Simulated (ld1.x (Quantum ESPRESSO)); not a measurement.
**Pseudopotential generation for Br: TM, LDA (PW92)**

Do these settings give a usable potential? It is generated, then checked for transferability, scattering, ghosts and hardness.

Method: ld1.x (Quantum ESPRESSO) 7.5, LDA (PW92), scalar-relativistic.

### 1 The design

Typed settings, in words:

| Quantity | Value |
| --- | --- |
| element | bromine (Br, Z = 35) |
| type | norm-conserving Troullier–Martins (Kleinman–Bylander form) |
| frozen core | [Ar] 3d10 |
| valence charge | 7 |
| reference configuration | 4s2 4p5 |
| partial waves | 4s (bound): rc 1.25 bohr; 4p (bound): rc 1.55 bohr; 4d channel at 0.4 Ry: rc 1.45 bohr |
| local potential | the d channel |
| core correction | Bessel-smoothed model core, default radius (core density twice the valence density) |

The nodes and maxima of the atom's own shells, from an earlier all-electron run, set the scale for the radii.

All-electron outer shells of the reference configuration (LDA (PW92), scalar-relativistic, ld1.x):

```tsv
shell	level (eV)	outermost node (bohr)	outermost maximum (bohr)
3p	-173.21	0.21	0.48
3d	-67.00	–	0.43
4s	-20.32	0.67	1.41
4p	-8.00	0.70	1.66
```

### 2 The generation run

File Br.in:

```
 &input
   title='Br', zed=35., rel=1, dft='PW', iswitch=3,
   config='[Ar] 3d10 4s2 4p5 4d-2',
   nld=3, rlderiv=1.70, eminld=-3.0, emaxld=5.0, deld=0.02
 /
 &inputp
   pseudotype=2, tm=.true., lloc=2,
   nlcc=.true., new_core_ps=.true.,
   file_pseudopw='Br.UPF', file_wfcaegen='ae.wfc', file_wfcncgen='nc.wfc', file_beta='beta', file_chi='chi'
 /
3
4S  1  0   2.00   0.00  1.25  1.25  0.0
4P  2  1   5.00   0.00  1.55  1.55  0.0
4D  3  2  -2.00   0.40  1.45  1.45  0.0
 &test
   configts(1)='4s2 4p5'
 /
```

On the command line:

```bash
$ ld1.x < Br.in > Br.out
```

What the program wrote to Br.out (without the banner and most projector matrices):

```text
     Program LD1 v.7.5
     --------------------------- All-electron run ----------------------------

     Br
     scalar relativistic calculation

     atomic number is 35.00
     dft =PW   lsd =0 sic =0 latt =0  beta=0.20 tr2=1.0E-14
     Exchange-correlation= PW
                           (   1   4   0   0   0   0   0)
     mesh =1213 r(mesh) =  98.95369 a.u. xmin = -7.00 dx = 0.01250
     1 Ry =  13.60569312 eV, c = 137.03599908

     n l     nl                  e(Ry)          e(Ha)          e(eV)
     1 0     1S 1( 2.00)      -977.2323      -488.6162    -13295.9230
     2 0     2S 1( 2.00)      -127.1924       -63.5962     -1730.5412
     2 1     2P 1( 6.00)      -112.2948       -56.1474     -1527.8491
     3 0     3S 1( 2.00)       -17.4334        -8.7167      -237.1933
     3 1     3P 1( 6.00)       -12.7305        -6.3652      -173.2070
     3 2     3D 1(10.00)        -4.9243        -2.4621       -66.9981
     4 0     4S 1( 2.00)        -1.4935        -0.7467       -20.3201
     4 1     4P 1( 5.00)        -0.5882        -0.2941        -8.0025

     final scf error:  6.0E-15 reached in  28 iterations

     Etot =   -5206.230783 Ry,   -2603.115391 Ha,  -70834.378358 eV

     Ekin =    5317.037020 Ry,    2658.518510 Ha,   72341.974020 eV
     Encl =  -12560.636766 Ry,   -6280.318383 Ha, -170896.169273 eV
     Eh   =    2214.854159 Ry,    1107.427080 Ha,   30134.626002 eV
     Exc  =    -177.485196 Ry,     -88.742598 Ha,   -2414.809107 eV

     normalization and overlap integrals

     s(1S/1S) =  1.000000  <r> =   0.0428  <r2> =    0.0025  r(max) =   0.0279
     s(2S/2S) =  1.000000  <r> =   0.1898  <r2> =    0.0425  r(max) =   0.1604
     s(2P/2P) =  1.000000  <r> =   0.1656  <r2> =    0.0336  r(max) =   0.1280
     s(3S/3S) =  1.000000  <r> =   0.5526  <r2> =    0.3514  r(max) =   0.4817
     s(3P/3P) =  1.000000  <r> =   0.5649  <r2> =    0.3742  r(max) =   0.4817
     s(3D/3D) =  1.000000  <r> =   0.5909  <r2> =    0.4336  r(max) =   0.4305
     s(4S/4S) =  1.000000  <r> =   1.6697  <r2> =    3.2053  r(max) =   1.4115
     s(4P/4P) =  1.000000  <r> =   2.1027  <r2> =    5.2238  r(max) =   1.6606

     ------------------------ End of All-electron run ------------------------

     --------------------- Generating NC pseudopotential ---------------------

      Generating local pot.: lloc=2, matching radius rcloc =   1.4500

      Computing core charge for nlcc:

       r > 1.06 : true rho core
      Core charge pseudized with two Bessel functions
      Integrated core pseudo-charge :  12.08

      Wfc   4S  rcut= 1.246  Using Troullier-Martins method

      Wfc   4P  rcut= 1.560  Using Troullier-Martins method

     ------------------- End of pseudopotential generation -------------------

     [... the all-electron block is printed once more ...]


     Computing logarithmic derivative in   1.69202
     Computing logarithmic derivative in   1.69202
     Computing the partial wave expansion
     R is outside the sphere for l=    0 j= 0.00
     R is outside the sphere for l=    1 j= 0.00
       no projector for channel:   2

     ---------------------- Testing the pseudopotential ----------------------

     Br
     scalar relativistic calculation

     atomic number is 35.00   valence charge is  7.00
     dft =PW   lsd =0 sic =0 latt =0  beta=0.20 tr2=1.0E-14
     mesh =1213 r(mesh) =  98.95369 xmin = -7.00 dx = 0.01250

     n l     nl             e AE (Ry)        e PS (Ry)    De AE-PS (Ry)
     1 0     4S   1( 2.00)       -1.49350       -1.49350        0.00001
     2 1     4P   1( 5.00)       -0.58817       -0.58817        0.00000

     eps = 3.2E-16  iter =  4

     Etot =   -5206.230783 Ry,   -2603.115391 Ha,  -70834.378358 eV
     Etotps =   -55.711801 Ry,     -27.855900 Ha,    -757.997668 eV

     Ekin =       8.503573 Ry,       4.251787 Ha,     115.697006 eV
     Encl =     -51.451327 Ry,     -25.725663 Ha,    -700.030963 eV
     Ehrt =      22.408095 Ry,      11.204048 Ha,     304.877670 eV
     Ecxc =     -34.782206 Ry,     -17.391103 Ha,    -473.236019 eV
     (Ecc =     -28.556995 Ry,     -14.278498 Ha,    -388.537715 eV)
     Epseu=      -0.389937 Ry,      -0.194968 Ha,      -5.305362 eV

     ---------------------- End of pseudopotential test ----------------------
```

Wall time 1.4 s (1 thread of Neoverse-V1, shared host). (Generation and the later configuration tests together.)

All-electron and pseudo partial waves u(r) = r·R(r), from the program's wave files:

| r (bohr) | 4s AE | 4s PS |
| --- | --- | --- |
| 0.078 | 0.1412 | 0.0290 |
| 0.155 | 0.2394 | 0.0584 |
| 0.232 | -0.0319 | 0.0890 |
| 0.310 | -0.3025 | 0.1220 |
| 0.388 | -0.4260 | 0.1579 |
| 0.465 | -0.4062 | 0.1973 |
| 0.542 | -0.2908 | 0.2417 |
| 0.620 | -0.1229 | 0.2932 |
| 0.698 | 0.0620 | 0.3527 |
| 0.775 | 0.2394 | 0.4202 |
| 0.852 | 0.3992 | 0.4961 |
| 0.930 | 0.5371 | 0.5788 |
| 1.008 | 0.6490 | 0.6619 |
| 1.085 | 0.7342 | 0.7365 |
| 1.162 | 0.7964 | 0.7965 |
| 1.240 | 0.8387 | 0.8387 |
| 1.318 | 0.8628 | 0.8628 |
| 1.395 | 0.8719 | 0.8719 |
| 1.472 | 0.8688 | 0.8688 |
| 1.550 | 0.8557 | 0.8557 |
| 1.628 | 0.8347 | 0.8347 |
| 1.705 | 0.8082 | 0.8082 |
| 1.782 | 0.7774 | 0.7774 |
| 1.860 | 0.7431 | 0.7431 |
| 1.938 | 0.7068 | 0.7068 |
| 2.015 | 0.6700 | 0.6700 |

### 3 Transferability test

File Br.test.in:

```
 &input
   title='Br', zed=35., rel=1, dft='PW', iswitch=2,
   config='[Ar] 3d10 4s2 4p5 4d-2'
 /
 &test
   file_pseudo='Br.UPF', nconf=10,
   configts(1)='4s2 4p5',
   configts(2)='4s2 4p4',
   configts(3)='4s2 4p3',
   configts(4)='4s2 4p2',
   configts(5)='4s2 4p4.5',
   configts(6)='4s2 4p1',
   configts(7)='4s2 4p5.3',
   configts(8)='4s1 4p5',
   configts(9)='4s2 4p5', lsdts(9)=1,
   configts(10)='4s2 4p4', lsdts(10)=1
 /
```

On the command line:

```bash
$ ld1.x < Br.test.in > Br.test.out
```

Br.test.out, the pseudopotential blocks:

```text
     ---------------------- Testing the pseudopotential ----------------------

     Br
     scalar relativistic calculation

     atomic number is 35.00   valence charge is  7.00
     dft =PW   lsd =0 sic =0 latt =0  beta=0.20 tr2=1.0E-14
     mesh =1213 r(mesh) =  98.95369 xmin = -7.00 dx = 0.01250

     n l     nl             e AE (Ry)        e PS (Ry)    De AE-PS (Ry)
     1 0     4S   1( 2.00)       -1.49350       -1.49350        0.00001
     2 1     4P   1( 5.00)       -0.58817       -0.58817        0.00000

     eps = 4.8E-16  iter =  4

     Etot =   -5206.230783 Ry,   -2603.115391 Ha,  -70834.378358 eV
     Etotps =   -55.711801 Ry,     -27.855900 Ha,    -757.997665 eV

     Ekin =       8.503573 Ry,       4.251787 Ha,     115.697010 eV
     Encl =     -51.451327 Ry,     -25.725663 Ha,    -700.030965 eV
     Ehrt =      22.408096 Ry,      11.204048 Ha,     304.877671 eV
     Ecxc =     -34.782206 Ry,     -17.391103 Ha,    -473.236019 eV
     (Ecc =     -28.556995 Ry,     -14.278498 Ha,    -388.537715 eV)
     Epseu=      -0.389937 Ry,      -0.194968 Ha,      -5.305362 eV

     ---------------------- End of pseudopotential test ----------------------

     ---------------------- Testing the pseudopotential ----------------------

     Br
     [...]
     n l     nl             e AE (Ry)        e PS (Ry)    De AE-PS (Ry)
     1 0     4S   1( 2.00)       -2.24845       -2.24914        0.00069
     2 1     4P   1( 4.00)       -1.29595       -1.29627        0.00032

     eps = 3.2E-16  iter =  6

     Etot =   -5205.297027 Ry,   -2602.648514 Ha,  -70821.673964 eV
     Etotps =   -54.777746 Ry,     -27.388873 Ha,    -745.289206 eV
     dEtot_ae =       0.933756 Ry
     dEtot_ps =       0.934054 Ry,   Delta E=      -0.000299 Ry

     [...]
     ---------------------- End of pseudopotential test ----------------------

     ---------------------- Testing the pseudopotential ----------------------

     Br
     [...]
     n l     nl             e AE (Ry)        e PS (Ry)    De AE-PS (Ry)
     1 0     4S   1( 2.00)       -3.09203       -3.09420        0.00217
     2 1     4P   1( 3.00)       -2.08953       -2.09060        0.00107

     eps = 6.5E-16  iter =  6

     Etot =   -5203.610901 Ry,   -2601.805451 Ha,  -70798.733053 eV
     Etotps =   -53.090672 Ry,     -26.545336 Ha,    -722.335396 eV
     dEtot_ae =       2.619882 Ry
     dEtot_ps =       2.621128 Ry,   Delta E=      -0.001247 Ry

     [...]
     ---------------------- End of pseudopotential test ----------------------

     ---------------------- Testing the pseudopotential ----------------------

     Br
     [...]
     n l     nl             e AE (Ry)        e PS (Ry)    De AE-PS (Ry)
     1 0     4S   1( 2.00)       -4.00557       -4.01021        0.00463
     2 1     4P   1( 2.00)       -2.95190       -2.95424        0.00234

     eps = 1.9E-15  iter =  6

     Etot =   -5201.095810 Ry,   -2600.547905 Ha,  -70764.513492 eV
     Etotps =   -50.573490 Ry,     -25.286745 Ha,    -688.087390 eV
     dEtot_ae =       5.134973 Ry
     dEtot_ps =       5.138310 Ry,   Delta E=      -0.003338 Ry

     [...]
     ---------------------- End of pseudopotential test ----------------------

     ---------------------- Testing the pseudopotential ----------------------

     Br
     [...]
     n l     nl             e AE (Ry)        e PS (Ry)    De AE-PS (Ry)
     1 0     4S   1( 2.00)       -1.85826       -1.85852        0.00027
     2 1     4P   1( 4.50)       -0.92987       -0.92999        0.00011

     eps = 2.1E-16  iter =  6

     Etot =   -5205.852443 Ry,   -2602.926222 Ha,  -70829.230783 eV
     Etotps =   -55.333363 Ry,     -27.666681 Ha,    -752.848756 eV
     dEtot_ae =       0.378340 Ry
     dEtot_ps =       0.378438 Ry,   Delta E=      -0.000098 Ry

     [...]
     ---------------------- End of pseudopotential test ----------------------

     ---------------------- Testing the pseudopotential ----------------------

     Br
     [...]
     n l     nl             e AE (Ry)        e PS (Ry)    De AE-PS (Ry)
     1 0     4S   1( 2.00)       -4.97646       -4.98467        0.00821  !
     2 1     4P   1( 1.00)       -3.87093       -3.87502        0.00410

     eps = 7.1E-15  iter =  5

     Etot =   -5197.689218 Ry,   -2598.844609 Ha,  -70718.164453 eV
     Etotps =   -47.163151 Ry,     -23.581576 Ha,    -641.687362 eV
     dEtot_ae =       8.541565 Ry
     dEtot_ps =       8.548650 Ry,   Delta E=      -0.007085 Ry

     [...]
     ---------------------- End of pseudopotential test ----------------------

     ---------------------- Testing the pseudopotential ----------------------

     Br
     [...]
     n l     nl             e AE (Ry)        e PS (Ry)    De AE-PS (Ry)
     1 0     4S   1( 2.00)       -1.28899       -1.28891       -0.00008
     2 1     4P   1( 5.30)       -0.39674       -0.39671       -0.00003

     eps = 2.3E-17  iter =  6

     Etot =   -5206.378215 Ry,   -2603.189107 Ha,  -70836.384275 eV
     Etotps =   -55.859254 Ry,     -27.929627 Ha,    -760.003872 eV
     dEtot_ae =      -0.147432 Ry
     dEtot_ps =      -0.147454 Ry,   Delta E=       0.000021 Ry

     [...]
     ---------------------- End of pseudopotential test ----------------------

     ---------------------- Testing the pseudopotential ----------------------

     Br
     [...]
     n l     nl             e AE (Ry)        e PS (Ry)    De AE-PS (Ry)
     1 0     4S   1( 1.00)       -2.30894       -2.31141        0.00247
     2 1     4P   1( 5.00)       -1.34374       -1.34466        0.00091

     eps = 7.6E-15  iter = 11

     Etot =   -5204.338164 Ry,   -2602.169082 Ha,  -70808.627970 eV
     Etotps =   -53.817886 Ry,     -26.908943 Ha,    -732.229637 eV
     dEtot_ae =       1.892619 Ry
     dEtot_ps =       1.893915 Ry,   Delta E=      -0.001297 Ry

     [...]
     ---------------------- End of pseudopotential test ----------------------

     ---------------------- Testing the pseudopotential ----------------------

     Br
     [...]
     n l     nl             e AE (Ry)        e PS (Ry)    De AE-PS (Ry)
     1 0     4S   1( 1.00)       -1.51702       -1.51718        0.00015
     2 1     4P   1( 3.00)       -0.61002       -0.61015        0.00013
     1 0     4S   2( 1.00)       -1.46582       -1.46562       -0.00019
     2 1     4P   2( 2.00)       -0.56269       -0.56252       -0.00017

     eps = 2.1E-15  iter =  6

     Etot =   -5206.242598 Ry,   -2603.121299 Ha,  -70834.539110 eV
     Etotps =   -55.723693 Ry,     -27.861847 Ha,    -758.159473 eV
     dEtot_ae =      -0.011815 Ry
     dEtot_ps =      -0.011893 Ry,   Delta E=       0.000078 Ry

     [...]
     ---------------------- End of pseudopotential test ----------------------

     ---------------------- Testing the pseudopotential ----------------------

     Br
     [...]
     n l     nl             e AE (Ry)        e PS (Ry)    De AE-PS (Ry)
     1 0     4S   1( 1.00)       -2.29768       -2.29863        0.00095
     2 1     4P   1( 3.00)       -1.34317       -1.34377        0.00061
     1 0     4S   2( 1.00)       -2.18086       -2.18110        0.00024
     2 1     4P   2( 1.00)       -1.23159       -1.23146       -0.00013

     eps = 5.5E-15  iter =  6

     Etot =   -5205.352399 Ry,   -2602.676200 Ha,  -70822.427344 eV
     Etotps =   -54.833504 Ry,     -27.416752 Ha,    -746.047831 eV
     dEtot_ae =       0.878383 Ry
     dEtot_ps =       0.878297 Ry,   Delta E=       0.000087 Ry

     [...]
     ---------------------- End of pseudopotential test ----------------------
```

The tests as a table, with energies relative to 4s2 4p5. Spin-polarised rows fill open shells by Hund's rule and count from the unpolarised reference.

| valence configuration | charge | ΔE all-electron (eV) | error AE − PS (meV) |
| --- | --- | --- | --- |
| 4s2 4p4 | +1 | 12.704 | -4.1 |
| 4s2 4p3 | +2 | 35.645 | -17 |
| 4s2 4p2 | +3 | 69.865 | -45 |
| 4s2 4p4.5 | +0.5 | 5.148 | -1.3 |
| 4s2 4p1 | +4 | 116.214 | -96 |
| 4s2 4p5.3 | -0.3 | -2.006 | +0.3 |
| 4s1 4p5 | +1 | 25.750 | -18 |
| 4s2 4p5 (spin-polarised) | 0 | -0.161 | +1.1 |
| 4s2 4p4 (spin-polarised) | +1 | 11.951 | +1.2 |

### 4 Does it scatter like the atom?

Taken from the files of the generation run. The phase is arctan(r·u′/u) with u = r·R, unwrapped, with energies in Ry. A pole is an energy at which the radial function vanishes at the test radius. The pseudo phase is shifted by a multiple of π to meet the all-electron one at the reference energy. Levels narrower than the energy grid can be missing from the poles. The last column is the largest difference on the grid between −1 and +1 Ry.

| channel | radius (bohr) | reference (Ry) | poles AE | poles PS | window around the reference with phases within 0.05 rad (Ry) | largest difference near zero (rad) |
| --- | --- | --- | --- | --- | --- | --- |
| s | 1.69 | -1.49 | 2.47 | 2.11 | below 2.8 | 0.005 |
| p | 1.69 | -0.59 | 4.44 | 4.64 | the whole range | 0.003 |
| d | 1.69 | 0.40 | none | 4.32 | below 1.4 | 0.007 |

Phases (rad) along the scan:

| E (Ry) | d AE | d PS | p AE | p PS |
| --- | --- | --- | --- | --- |
| -3.00 | 1.284 | 1.258 | 1.083 | 1.083 |
| -2.52 | 1.258 | 1.238 | 1.005 | 1.006 |
| -2.04 | 1.230 | 1.214 | 0.891 | 0.892 |
| -1.56 | 1.197 | 1.184 | 0.712 | 0.713 |
| -1.08 | 1.156 | 1.147 | 0.418 | 0.419 |
| -0.60 | 1.104 | 1.098 | -0.031 | -0.031 |
| -0.12 | 1.034 | 1.032 | -0.526 | -0.525 |
| 0.36 | 0.936 | 0.936 | -0.888 | -0.887 |
| 0.84 | 0.789 | 0.785 | -1.111 | -1.108 |
| 1.32 | 0.560 | 0.528 | -1.250 | -1.247 |
| 1.80 | 0.202 | 0.075 | -1.343 | -1.339 |
| 2.28 | -0.263 | -0.527 | -1.409 | -1.404 |
| 2.76 | -0.681 | -0.989 | -1.459 | -1.453 |
| 3.24 | -0.964 | -1.259 | -1.498 | -1.492 |
| 3.72 | -1.143 | -1.426 | -1.531 | -1.523 |
| 4.20 | -1.260 | -1.545 | -1.558 | -1.550 |
| 4.68 | -1.342 | -1.644 | -1.583 | -1.573 |

### 5 Plane-wave convergence, by spherical Bessel functions

A separate test, outside the generator: the pseudo-atom's Hamiltonian at the reference potential is diagonalised in spherical Bessel functions j_l(qr) that vanish at 20 bohr, with q² up to the cutoff.

All-electron valence levels (Ry): 4s -1.4935, 4p -0.5882. The lowest levels of each channel (Ry) by cutoff; the last column sums, over occupied levels, occupation times the distance from the level at 400 Ry. A positive value at high cutoff is not a bound level.

| cutoff (Ry) | s #1 | p #1 | p #2 | d #1 | f #1 | Σ f·Δε (mRy) |
| --- | --- | --- | --- | --- | --- | --- |
| 8 | -1.2091 | -0.6119 | 0.0322 | 0.0721 | 0.1183 | 687.4 |
| 18 | -1.4760 | -8.6834 | -0.5621 | 0.0721 | 0.1183 | 166.4 |
| 35 | -1.4847 | -55.2930 | -0.5880 | 0.0721 | 0.1183 | 19.5 |
| 50 | -1.4907 | -67.9776 | -0.5881 | 0.0720 | 0.1183 | 6.9 |
| 80 | -1.4923 | -69.1219 | -0.5883 | 0.0719 | 0.1183 | 2.7 |
| 100 | -1.4932 | -69.3270 | -0.5883 | 0.0719 | 0.1183 | 1.0 |
| 120 | -1.4934 | -69.3397 | -0.5883 | 0.0719 | 0.1183 | 0.4 |
| 400 | -1.4936 | -69.4457 | -0.5883 | 0.0719 | 0.1183 | 0.0 |

The sum stays within 10 mRy from 50 Ry and within 1 mRy from 100 Ry. The sum leaves out empty levels, which can need more. Ghost test: ghost state, bound below the all-electron valence or empty levels of the same l: p at -944.9 eV.

### 6 Results

```
                                                quantity                 value
               cutoffs for 10 and 1 mRy, occupied levels      50 Ry and 100 Ry
                                            bound ghosts       p at -944.86 eV
         largest test error (AE − PS), unpolarised tests  -96 meV, for 4s2 4p1
largest phase difference near zero energy, channels read             0.007 rad
```

A bound ghost (p) makes it unfit for use: electrons can fall into a state that the atom doesn't have. By total energies transferability is fair: the largest error is 96 meV on 116.2 eV, for 4s2 4p1. That test lies far up in energy; among those under 40 eV, nearer to bonding, the largest error is 18 meV. By its cutoff, 50 Ry for the looser tolerance, it is of middling hardness. The slowest occupied level is 4s: taken alone it needs 90 Ry to come within 1 mRy, against 30 Ry for 4p. Near zero energy the phases of the channels with partial waves agree within 0.007 rad.
